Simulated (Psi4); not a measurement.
**SnH2ClO (SMILES [OH][SnH][Cl]): UDSD-PBEP86/def2-SVPD (core potential, density fitting for correlation)**

Aim: the energy change on altering one bond length of SnH2ClO at UDSD-PBEP86/def2-SVPD (core potential, density fitting for correlation), from 2 runs. 

The calculation is run with Psi4 1.11.

1 further run of the same task is left out (set aside as unsound or not needed).

## 1. The system as given

SnH2ClO has 5 atoms, charge 0, and is taken as a doublet. SMILES: `[OH][SnH][Cl]`. The coordinates come from a PBE0-D4/def2-TZVP relaxation. This is one conformer, not always the lowest.

Bond lengths: O1–Sn2 1.964 Å, Sn2–Cl3 2.353 Å, O1–H4 0.962 Å, Sn2–H5 1.737 Å. Angles: O1–Sn2–Cl3 105.0°, O1–Sn2–H5 104.0°, Cl3–Sn2–H5 108.1°, Sn2–O1–H4 113.5°.

## 2. A single-point energy at UDSD-PBEP86/def2-SVPD (core potential, density fitting for correlation)

Contents of calc.in:

```
memory 1600 mb

molecule {
  0 2
  O
  Sn 1 1.963881
  Cl 2 2.352766 1 104.96762
  H 1 0.961575 2 113.53959 3 -37.70289
  H 2 1.736635 1 103.98708 4 -151.16777
  symmetry c1
}

set reference uks
set puream true
set e_convergence 1e-09
set d_convergence 1e-08
set scf_type pk
set dft_radial_points 99
set dft_spherical_points 590
set num_frozen_docc 10
set maxiter 200

e, wfn = energy("dsd-pbep86/def2-SVPD", return_wfn=True)
```

On the command line:

```bash
$ psi4 calc.in calc.out -n 1
```

calc.out:

```text
[...]
    !!!  WARNING: ECP capability is in beta. Please check occupations closely.  !!!
[...]
  Running in c1 symmetry.
[...]
  Nuclear repulsion =  175.205926199162150
[...]
  Multiplicity = 2
[...]
  Nalpha       = 25
  Nbeta        = 24
[...]
    Number of basis functions: 98
[...]
   @UKS iter   1:  -749.39844531358153   -1.37172e+00   6.80603e-03 DIIS/ADIIS
[...]
   @UKS iter  15:  -749.59554413780666   -4.32010e-12   5.64103e-09 DIIS
[...]
   @S^2 Observed:                7.597813794E-01
[...]
    Orbital Energies [Eh]
    ---------------------
    Alpha Occupied:
       1A   -103.641732     2A    -20.072810     3A    -10.175427
       4A     -7.747973     5A     -7.743439     6A     -7.743057
       7A     -5.652314     8A     -3.896592     9A     -3.893988
      10A     -3.891085    11A     -1.292562    12A     -1.276379
      13A     -1.272056    14A     -1.269323    15A     -1.267944
      16A     -1.174709    17A     -0.984449    18A     -0.658190
      19A     -0.567839    20A     -0.487726    21A     -0.465200
      22A     -0.457060    23A     -0.422211    24A     -0.414574
      25A     -0.322195
    Alpha Virtual:
[...]
  @UKS Final Energy:  -749.59554413780666
   => Energetics <=
    Nuclear Repulsion Energy =            175.2059261991621497
    One-Electron Energy =               -1465.2966572982832076
    Two-Electron Energy =                 556.4000065011127845
    DFT Exchange-Correlation Energy =     -15.9048195397984209
    Empirical Dispersion Energy =           0.0000000000000000
    VV10 Nonlocal Energy =                  0.0000000000000000
    Total Energy =                       -749.5955441378066553
[...]
 Multipole Moments:
 ------------------------------------------------------------------------------------
     Multipole            Electronic (a.u.)      Nuclear  (a.u.)        Total (a.u.)
 ------------------------------------------------------------------------------------
 L = 1.  Multiply by 2.5417464519 to convert [e a0] to [Debye]
 Dipole X            :          1.7488100           -1.3589173            0.3898927
 Dipole Y            :         31.1397809          -30.4835811            0.6561998
 Dipole Z            :          7.5966949           -7.3278910            0.2688039
 Magnitude           :                                                    0.8092404
[...]
```

It took 20 s on 1 thread of Intel Xeon Platinum 8488C (Sapphire Rapids), shared host; peak memory 0.74 GiB.

## 3. The distorted shape, same level

Contents of clh2osn.dat:

```
memory 1.6 GB

molecule mol {
  0 2
  O     -1.576391    -1.248179    -0.865210
  Sn     0.385909    -1.199079    -0.803610
  Cl     0.970509    -2.555579     1.027690
  H     -1.946091    -2.108379    -0.646110
  H      1.044700     1.766200    -0.065800
  symmetry c1
}

set basis def2-SVPD
set reference uks
set puream true
set e_convergence 1e-09
set d_convergence 1e-08
set scf_type pk
set dft_radial_points 99
set dft_spherical_points 590
set num_frozen_docc 10
set maxiter 200

E, wfn = energy('dsd-pbep86', return_wfn=True)
print_variables()
```

On the command line:

```bash
$ psi4 clh2osn.dat clh2osn.out -n 1
```

clh2osn.out:

```text
[...]
    !!!  WARNING: ECP capability is in beta. Please check occupations closely.  !!!
[...]
  Running in c1 symmetry.
[...]
  Nuclear repulsion =  171.097341066067344
[...]
  Multiplicity = 2
[...]
  Nalpha       = 25
  Nbeta        = 24
[...]
    Number of basis functions: 98
[...]
   @UKS iter   1:  -749.21803016287583   -1.32504e+00   7.50426e-03 ADIIS/DIIS
[...]
   @UKS iter  18:  -749.55299334914264   -2.61480e-12   5.46311e-09 DIIS
[...]
   @S^2 Observed:                7.646655275E-01
[...]
    Orbital Energies [Eh]
    ---------------------
    Alpha Occupied:
       1A   -103.632250     2A    -20.064363     3A    -10.166685
       4A     -7.737642     5A     -7.735091     6A     -7.734555
       7A     -5.640008     8A     -3.885451     9A     -3.880667
      10A     -3.876361    11A     -1.277960    12A     -1.264439
      13A     -1.260920    14A     -1.256810    15A     -1.252055
      16A     -1.164615    17A     -0.975384    18A     -0.632934
      19A     -0.545715    20A     -0.465757    21A     -0.457088
      22A     -0.449371    23A     -0.415910    24A     -0.411182
      25A     -0.338213
    Alpha Virtual:
[...]
  @UKS Final Energy:  -749.55299334914264
   => Energetics <=
    Nuclear Repulsion Energy =            171.0973410660673437
    One-Electron Energy =               -1457.5015465898773073
    Two-Electron Energy =                 552.7421645794474898
    DFT Exchange-Correlation Energy =     -15.8909524047803004
    Empirical Dispersion Energy =           0.0000000000000000
    VV10 Nonlocal Energy =                  0.0000000000000000
    Total Energy =                       -749.5529933491426391
[...]
 Multipole Moments:
 ------------------------------------------------------------------------------------
     Multipole            Electronic (a.u.)      Nuclear  (a.u.)        Total (a.u.)
 ------------------------------------------------------------------------------------
 L = 1.  Multiply by 2.5417464519 to convert [e a0] to [Debye]
 Dipole X            :          7.4900295           -7.2822150            0.2078145
 Dipole Y            :         15.8694837          -15.7176065            0.1518771
 Dipole Z            :        -26.0225369           25.3367781           -0.6857588
 Magnitude           :                                                    0.7324744
[...]
```

Run time: 22 s. Hardware: 1 thread of Intel Xeon Platinum 8488C (Sapphire Rapids), shared host; peak memory 0.72 GiB.

## 4. Outcome

Level: UDSD-PBEP86/def2-SVPD (core potential, density fitting for correlation), 10 core orbitals frozen.

| quantity | value |
| --- | --- |
| first shape: total energy | -749.83457 Eh |
| first shape: HOMO energy (SCF part's orbitals) (highest over α and β) | -8.77 eV |
| first shape: LUMO energy (SCF part's orbitals) (lowest over α and β) | -1.97 eV |
| first shape: ⟨S²⟩ | 0.760 |
| distorted shape: total energy | -749.78989 Eh |
| distorted shape: HOMO energy (SCF part's orbitals) (highest over α and β) | -9.20 eV |
| distorted shape: LUMO energy (SCF part's orbitals) (lowest over α and β) | -1.58 eV |
| distorted shape: ⟨S²⟩ | 0.765 |
| energy change with the Sn2–H5 bond stretched from 1.737 to 3.126 Å | 1.216 eV |

What this shows: With the Sn2–H5 bond stretched from 1.737 to 3.126 Å the energy rises by 1.22 eV (117 kJ/mol). The first shape isn't relaxed at this level, so the change isn't measured from a minimum.
